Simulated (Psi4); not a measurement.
**InH2O (SMILES [OH][InH]), step by step**

Wanted: a geometry optimisation (U-r2SCAN-3c/def2-mTZVPP), then vibrational wavenumbers of InH2O. 

The results are computed with Psi4 1.11.

**1. The molecule**

The species is InH2O (4 atoms), meant as a doublet with charge 0. SMILES: `[OH][InH]`. All atoms were displaced at random from a relaxed shape. The run starts from this shape.

Bond lengths: O1–In2 1.983 Å, O1–H3 0.949 Å, In2–H4 1.766 Å. Angles: O1–In2–H4 110.9°, In2–O1–H3 105.0°.

**2. A structure relaxation at U-r2SCAN-3c/def2-mTZVPP (density fitting, core potential) (run 1)**

File calc.inp:

```
memory 1600 MB

molecule {
  0 2
  O     -0.331289    -1.013215     0.328043
  In     0.589366     0.703215    -0.046553
  H      0.300490    -1.529141     0.813669
  H     -0.424766     1.760196    -1.032609
}

set globals {
  reference    uks
  geom_maxiter 60
}

optimize('r2scan-3c')
print_variables()
```

The run is started by

```bash
psi4 -i calc.inp -o calc.out -n 1
```

calc.out:

```text
Psi4 1.11 release

gradient() will perform analytic gradient computation.

   => Loading Basis Set <=

    Name: DEF2-MTZVPP
    Role: ORBITAL
    Keyword: BASIS

    !!!  WARNING: ECP capability is in beta. Please check occupations closely.  !!!

   => R2SCAN3C: Empirical Dispersion <=

        a1 =       0.420000
        a2 =       5.650000
       alp =      16.000000
        s6 =       1.000000
        s8 =       0.000000
        s9 =       2.000000
        ga =       2.000000
        gc =       1.000000
        wf =       6.000000

         ---------------------------------------------------------
                                   SCF
                              UKS Reference
                        1 Threads,   1525 MiB Core
         ---------------------------------------------------------

  ==> Geometry <==

    Molecular point group: c1
    Full point group: C1

    Geometry (in Angstrom), charge = 0, multiplicity = 2:

       Center              X                  Y                   Z               Mass
    ------------   -----------------  -----------------  -----------------  -----------------
         O           -0.799983372590    -1.500962644443     0.330471281654    15.994914619570
         IN           0.120671627410     0.215467355557    -0.044124718346   114.903878776000
         H           -0.168204372590    -2.016888644443     0.816097281654     1.007825032230
         H           -0.893460372590     1.272448355557    -1.030180718346     1.007825032230

  Running in c1 symmetry.

  Rotational constants: A =      4.96647  B =      0.28020  C =      0.26525 [cm^-1]
  Rotational constants: A = 148891.04419  B =   8400.26577  C =   7952.11526 [MHz]
  Nuclear repulsion =   61.693908875474449

  Charge       = 0
  Multiplicity = 2
  Electrons    = 31
  Nalpha       = 16
  Nbeta        = 15

  ==> Algorithm <==

  SCF Algorithm Type is DF.
  DIIS enabled.
  MOM disabled.
  Fractional occupation disabled.
  Guess Type is SAD.
  Energy threshold   = 1.00e-08
  Density threshold  = 1.00e-08
  Integral threshold = 1.00e-12

  ==> Primary Basis <==

  Basis Set: DEF2-MTZVPP
    Blend: DEF2-MTZVPP
    Number of shells: 30
    Number of basis functions: 70
    Number of Cartesian functions: 75
    Spherical Harmonics?: true
    Max angular momentum: 2

  Core potential: DEF2-MTZVPP
    Number of shells: 4
    Number of ECP primitives: 18
    Number of ECP core electrons: 28
    Max angular momentum: 3

  ==> DFT Potential <==

   => LibXC <=

    Version 7.1.2

   => Composite Functional: R2SCAN3C <=

    Deriv               =              1
    GGA                 =           TRUE
    Meta                =           TRUE

    Exchange Hybrid     =          FALSE
    MP2 Hybrid          =          FALSE

   => Exchange Functionals <=

    1.0000   XC_MGGA_X_R2SCAN

   => Correlation Functionals <=

    1.0000   XC_MGGA_C_R2SCAN

   => LibXC Density Thresholds  <==

    XC_MGGA_C_R2SCAN:  1.00E-15
    XC_MGGA_X_R2SCAN:  1.00E-11

   => Molecular Quadrature <=

    Radial Scheme          =       TREUTLER
    Pruning Scheme         =           NONE
    Nuclear Scheme         =       TREUTLER

    Blocking Scheme        =         OCTREE
    BS radius alpha        =              1
    Pruning alpha          =              1
    Radial Points          =             75
    Spherical Points       =            302
    Total Points           =          87825
    Total Blocks           =            714
    Max Points             =            255
    Max Functions          =             70
    Weights Tolerance      =       1.00E-15

   => Loading Basis Set <=

    Name: (DEF2-MTZVPP AUX)
    Role: JKFIT
    Keyword: DF_BASIS_SCF

  ==> Integral Setup <==

  DFHelper Memory: AOs need 0.014 GiB; user supplied 0.751 GiB.
  SCF_SUBTYPE=INCORE selected. In-core MEM_DF algorithm will be used.
  Using in-core AOs.

  ==> MemDFJK: Density-Fitted J/K Matrices <==

    J tasked:                   Yes
    K tasked:                    No
    wK tasked:                   No
    Memory [MiB]:               769
    Algorithm:                 Core
    Schwarz Cutoff:           1E-12
    Mask sparsity (%):       0.5714
    Fitting Condition:        1E-10

   => Auxiliary Basis Set <=

  Basis Set: (DEF2-MTZVPP AUX)
    Blend: DEF2-UNIVERSAL-JKFIT
    Number of shells: 83
    Number of basis functions: 331
    Number of Cartesian functions: 442
    Spherical Harmonics?: true
    Max angular momentum: 5

  Cached 100.0% of DFT collocation blocks in 0.367 [GiB].

  Minimum eigenvalue in the overlap matrix is 2.8199765873E-03.
  Reciprocal condition number of the overlap matrix is 5.8526143107E-04.
    Using symmetric orthogonalization.

  ==> Pre-Iterations <==

  SCF Guess: Superposition of Atomic Densities via on-the-fly atomic UHF (no occupation information).

   -------------------------
    Irrep   Nso     Nmo
   -------------------------
     A         70      70
   -------------------------
    Total      70      70
   -------------------------

  ==> Iterations <==

                           Total Energy        Delta E     RMS |[F,P]|

[... 3 lines left out ...]
   @DF-UKS iter   3:  -266.51398475610688   -4.29960e+00   6.14270e-03 ADIIS/DIIS
[... 4 lines left out ...]
   @DF-UKS iter   8:  -266.59916952296504   -1.77686e-05   7.24318e-06 DIIS
[... 4 lines left out ...]
   @DF-UKS iter  13:  -266.59916985202636   -6.36646e-12   1.05046e-08 DIIS
[... 12 lines left out ...]
   @S^2 Observed:                7.574561484E-01
[... 51 lines left out ...]
    Nuclear Repulsion Energy =             61.6939088754744489
[... 4 lines left out ...]
    VV10 Nonlocal Energy =                  0.0000000000000000
[... 105 lines left out ...]
    Weights Tolerance      =       1.00E-15
[... 134 lines left out ...]
    Weights Tolerance      =       1.00E-15
[... 62 lines left out ...]
   @DF-UKS iter   2:  -266.59967663834396    1.44541e-03   8.91882e-04 ADIIS/DIIS
[... 4 lines left out ...]
   @DF-UKS iter   7:  -266.60143428044938   -2.18374e-08   6.63715e-07 DIIS
[... 4 lines left out ...]
  Energy and wave function converged.
[... 12 lines left out ...]
   @S   Observed:                5.000000000E-01
[... 14 lines left out ...]
    Two-Electron Energy =                 259.0537703593591914
[... 27 lines left out ...]
 Dipole X            :          9.8625020           -9.1460340            0.7164680
[... 93 lines left out ...]
	Measures of convergence in internal coordinates in au.
[... 106 lines left out ...]
   @DF-UKS iter   0:  -266.60225860446178   -2.66602e+02   4.09451e-04
[... 4 lines left out ...]
   @DF-UKS iter   5:  -266.60161993607863   -6.62693e-08   1.01087e-06 DIIS
[... 4 lines left out ...]
  Energy and wave function converged.
[... 12 lines left out ...]
   @S   Observed:                5.000000000E-01
[... 14 lines left out ...]
    Two-Electron Energy =                 259.3441953377600839
[... 27 lines left out ...]
 Dipole X            :          9.7653214           -9.0704911            0.6948303
[... 93 lines left out ...]
	Measures of convergence in internal coordinates in au.
[... 95 lines left out ...]
   @DF-UKS iter   0:  -266.60259801337304   -2.66603e+02   3.65967e-04
[... 4 lines left out ...]
   @DF-UKS iter   5:  -266.60168755015707   -5.91702e-08   9.77611e-07 DIIS
[... 4 lines left out ...]
  Energy and wave function converged.
[... 12 lines left out ...]
   @S   Observed:                5.000000000E-01
[... 14 lines left out ...]
    Two-Electron Energy =                 259.5511868231660060
[... 27 lines left out ...]
 Dipole X            :          9.6822683           -9.0086029            0.6736654
[... 93 lines left out ...]
	Measures of convergence in internal coordinates in au.
[... 95 lines left out ...]
   @DF-UKS iter   0:  -266.60189860009098   -2.66602e+02   4.44381e-05
[... 4 lines left out ...]
   @DF-UKS iter   5:  -266.60169240855066   -5.27166e-10   8.12170e-08 DIIS
[... 12 lines left out ...]
   @Spin Contamination Metric:   8.074191935E-03
[... 5 lines left out ...]
    Final Occupation by Irrep:
[... 13 lines left out ...]
    DFT Exchange-Correlation Energy =     -26.0868510749029099
[... 27 lines left out ...]
 Dipole Y            :         16.5955203          -16.2968990            0.2986213
[... 97 lines left out ...]
	   Step    Total Energy     Delta E     Max Force     RMS Force      Max Disp      RMS Disp
[... 102 lines left out ...]
   @DF-UKS iter   1:  -266.60169596537111   -1.92057e-05   6.95661e-06 DIIS
[... 4 lines left out ...]
   @DF-UKS iter   6:  -266.60169607500495   -1.11868e-10   5.34303e-08 DIIS
[... 12 lines left out ...]
   @S^2 Expected:                7.500000000E-01
[... 48 lines left out ...]
  @DF-UKS Final Energy:  -266.60169607501285
[... 7 lines left out ...]
    Empirical Dispersion Energy =           0.0023209699553117
[... 27 lines left out ...]
 Dipole Z            :         -3.1288603            3.3070639            0.1782036
[... 24 lines left out ...]
  Nuclear repulsion =   60.245707797924126

   => Molecular Quadrature <=

    Radial Scheme          =       TREUTLER
    Pruning Scheme         =           NONE
    Nuclear Scheme         =       TREUTLER

    Blocking Scheme        =         OCTREE
    BS radius alpha        =              1
    Pruning alpha          =              1
    Radial Points          =             75
    Spherical Points       =            302
    Total Points           =          87837
    Total Blocks           =            706
    Max Points             =            256
    Max Functions          =             70
    Weights Tolerance      =       1.00E-15

  -Total Gradient:
     Atom            X                  Y                   Z
    ------   -----------------  -----------------  -----------------
       1       -0.000076336427     0.000032537820    -0.000046421791
       2       -0.000058796721     0.000094638510    -0.000069015872
       3       -0.000253983717     0.000175644945    -0.000203241312
       4        0.000070854618     0.000183049540    -0.000053663706

	total time  =          1 seconds =       0.02 minutes

    			-----------------------------------------

    			 OPTKING 3.0: for geometry optimizations

    			        with contributions from

    			-----------------------------------------

	                            ===> Fragment 1 <==

	 Z (Atomic Numbers)          Masses                          Geom
	       8.000000            15.994915         -1.43635732 -2.94388604  0.69090940
	      49.000000            114.903879         0.21901803  0.42438237 -0.09402063
	       1.000000             1.007825         -0.42475348 -4.08169364  1.68658998
	       1.000000             1.007825         -1.74983902  2.41873157 -1.93236798

	 - Coordinate -           - BOHR/RAD -       - ANG/DEG -
	 R(1,2)           =         3.834268           2.029007
	 R(1,3)           =         1.819156           0.962656
	 R(2,4)           =         3.351619           1.773600
	 B(1,2,4)         =         1.962099         112.419977
	 B(2,1,3)         =         2.005797         114.923697
	 D(3,1,2,4)       =         3.141027         179.967583

	        --- Internal Coordinate Step in ANG or DEG, aJ/ANG or AJ/DEG ---
	-------------------------------------------------------------------------------
	           Coordinate      Previous         Force          Change          New
	           ----------      --------        ------          ------        ------
	               R(1,2)       2.02901       -0.00006       -0.00003       2.02898
	               R(1,3)       0.96266        0.00108        0.00010       0.96275
	               R(2,4)       1.77360        0.00008        0.00006       1.77366
	             B(1,2,4)     112.41998       -0.00000       -0.04811     112.37186
	             B(2,1,3)     114.92370        0.00000        0.03018     114.95387
	           D(3,1,2,4)     179.96758        0.00000        0.00991     179.97750
	-------------------------------------------------------------------------------

	                                 ==> Convergence Check <==

	Measures of convergence in internal coordinates in au.

	Criteria marked as inactive (o), active & met (*), and active & unmet ( ).

	----------------------------------------------------------------------------------------------
	   Step    Total Energy     Delta E     Max Force     RMS Force      Max Disp      RMS Disp
	----------------------------------------------------------------------------------------------
	  Convergence Criteria     1.00e-06 *    3.00e-04 *             o    1.20e-03 *             o
	----------------------------------------------------------------------------------------------
	     6    -266.60169608   -3.67e-06      1.31e-04 *    6.03e-05 o    8.40e-04 *    4.21e-04 o  ~
	----------------------------------------------------------------------------------------------

Next Geometry in Ang
	Fragment 1 (Ang)

	    O  -0.7599212259  -1.5574613876   0.3654458010
	   In   0.1164109480   0.2248053353  -0.0496577902
	    H  -0.2251258114  -2.1600696763   0.8924692429
	    H  -0.9262969108   1.2794601785  -1.0224574394

    Final optimized geometry and variables:
    Molecular point group: c1
    Full point group: C1

    Geometry (in Angstrom), charge = 0, multiplicity = 2:

    O           -0.760087557979    -1.557837400670     0.365613507983
    IN           0.115899351210     0.224573479677    -0.049753577197
    H           -0.224769861513    -2.159939257232     0.892504982241
    H           -0.925974931800     1.279937628174    -1.022565098657

  Variable Map:
  ----------------------------------------------------------------------------
  "CURRENT ENERGY"                        =>    -266.601696075013
  "CURRENT REFERENCE ENERGY"              =>    -266.601696075013
  "DD SOLVATION ENERGY"                   =>       0.000000000000
  "DFT FUNCTIONAL TOTAL ENERGY"           =>    -266.604017044968
  "DFT TOTAL ENERGY"                      =>    -266.601696075013
  "DFT VV10 ENERGY"                       =>       0.000000000000
  "DFT XC ENERGY"                         =>     -26.086893968076
  "DISPERSION CORRECTION ENERGY"          =>      -0.000428870645
  "GRID ELECTRONS ALPHA"                  =>      15.999996207578
  "GRID ELECTRONS BETA"                   =>      14.999997059328
  "GRID ELECTRONS TOTAL"                  =>      30.999993266906
  "NUCLEAR REPULSION ENERGY"              =>      60.245707797924
  "ONE-ELECTRON ENERGY"                   =>    -560.313347921527
  "OPTIMIZATION ITERATIONS"               =>       6.000000000000
  "PCM POLARIZATION ENERGY"               =>       0.000000000000
  "PE ENERGY"                             =>       0.000000000000
  "R2SCAN3C DISPERSION CORRECTION ENERGY" =>      -0.000428870645
  "SCF ITERATION ENERGY"                  =>    -266.601696075013
  "SCF ITERATIONS"                        =>       8.000000000000
  "SCF TOTAL ENERGY"                      =>    -266.601696075013
  "TWO-ELECTRON ENERGY"                   =>     259.550517046711
  "XC GRID RADIAL POINTS"                 =>      75.000000000000
  "XC GRID SPHERICAL POINTS"              =>     302.000000000000
  "XC GRID TOTAL POINTS"                  =>   87837.000000000000

  Array Variable Map:
  ----------------------------------------------------------------------------
  "-D GRADIENT"                           =>      -0.000321810293 ... 0.000165344436 4 by 3
  "CURRENT DIPOLE"                        =>       0.678725333338 ... 0.178203575847 1 by 3
  "CURRENT GRADIENT"                      =>      -0.000076336427 ... -0.000053663706 4 by 3
  "DFT TOTAL GRADIENT"                    =>      -0.000076336427 ... -0.000053663706 4 by 3
  "DISPERSION CORRECTION GRADIENT"        =>       0.000005483014 ... -0.000003335487 4 by 3
  "R2SCAN3C DISPERSION CORRECTION GRADIENT" =>       0.000005483014 ... -0.000003335487 4 by 3
  "SCF DIPOLE"                            =>       0.678725333338 ... 0.178203575847 1 by 3
  "SCF TOTAL ENERGIES"                    =>    -266.601676759647 ... -266.601696075013 1 by 9
  "SCF TOTAL GRADIENT"                    =>      -0.000076336427 ... -0.000053663706 4 by 3

    Psi4 run time: 0:00:33.63

[set-up sections that repeat, and orbital energies of the middle runs, are left out above]
```

The script printed:

```text
Optimizer: Optimization complete!
```

It took 35 s on 1 thread of Intel Xeon 6975P-C (Granite Rapids), shared host; peak memory 0.63 GiB.

Steps, from the record of the run:

| step | energy from the first frame kept (eV) | largest force (eV/Å) |
| --- | --- | --- |
| 0 | 0.0000 | 1.0219 |
| 1 | -0.0616 | 0.4003 |
| 2 | -0.0667 | 0.1935 |
| 3 | -0.0685 | 0.0425 |
| 4 | -0.0686 | 0.0154 |
| 5 | -0.0687 | 0.0190 |

After the run. Bond lengths: O1–In2 2.029 Å, O1–H3 0.963 Å, In2–H4 1.774 Å. Angles: O1–In2–H4 112.4°, In2–O1–H3 114.9°.

[end of part 1 of 2]
